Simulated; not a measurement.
# SiO: the cost of one run

Method: DFT PBE+D3(BJ), scalar-relativistic, plane waves, PAW.

4 further runs of the same task are left out: 4 set aside as unsound or not needed.

## Step 1: The structure to begin with

It takes space group Pmn2_1 (No. 31, orthorhombic). Conventional cell: a = 2.797 Å, b = 30.000 Å, c = 3.119 Å, α = 90.00°, β = 90.00°, γ = 90.00°. Si (site symmetry m) has 3 O at 1.90 to 1.97 Å as nearest neighbours. Around O (site symmetry m) lie 3 Si at 1.90 to 1.97 Å.

Coordinates:

```
Si O
1.0
     3.11850    0.00000    0.00000
     0.00000    2.79720    0.00000
     0.00000    0.00000   30.00000
Si O
2 2
Direct
  0.06000 0.25000 0.53465
  0.56000 0.75000 0.46535
  0.50000 0.75000 0.52835
  0.00000 0.25000 0.47165
```

## Step 7: Plan of the scan

Atoms count from 1 in the order of the input.

The upper layer of a bilayer is slid over the lower one; relaxed at each slide: nothing; the origin of the map has Si6 above Si1; the distance between the facing planes is held at 3.85 Å.

- slide of the upper layer along the first cell vector, from Si6 above Si1: 4 values from 0.00 to 0.75, periodic
- slide of the upper layer along the second cell vector, from Si6 above Si1: 4 values from 0.00 to 0.75, periodic

Nothing else is relaxed. Points are written as (first, second).

The two vectors of the plane (Å): (4.436, 0.000, 0.000); (0.000, 2.675, 0.000).

(The set-up runs are not shown.)

## Step 8: The run at (0/4, 2/4) of the map's two axes

The input, input.yaml:

```yaml
crystal:
  lattice:
    - [4.4361085895, 0.0, 0.0]
    - [0.0, 2.6750284113, 0.0]
    - [0.0, 0.0, 21.7141017286]
  atoms:
    - { symbol: Si, position: [0.1680210654, 0.25, 0.3042746574] }
    - { symbol: Si, position: [0.6680210654, 0.75, 0.207238598] }
    - { symbol: O, position: [0.3919789346, 0.75, 0.2698897229] }
    - { symbol: O, position: [-0.1080210654, 0.25, 0.2416235326] }
    - { symbol: Si, position: [0.6680210654, 1.25, 0.5786148506] }
    - { symbol: Si, position: [0.1680210654, 0.75, 0.4815787913] }
    - { symbol: O, position: [0.4440631963, 0.75, 0.5442299161] }
    - { symbol: O, position: [0.9440631963, 1.25, 0.5159637258] }
basis:
  ecutwfc: 420
kpoints:
  mp_grid: { grid: [6, 10, 1] }
hamiltonian:
  xc: pbe
  dispersion: d3bj
scf:
  occupations: { method: gaussian, width: 0.05 }
output:
  forces: true
  eigenvalues: true
efield:
  axis: 3
  dipole_correction: true
  ramp_width: 0.04
```

Launch:

```sh
dft run input.yaml --threads 1 --pin off --max-ram 3072MiB --backend cpu --events-out ev --progress --plain --runs-dir out
```

What time and memory should one allow on 1 thread of Arm Neoverse V1, shared host?

About 20 s, with a peak of 0.43 GiB.
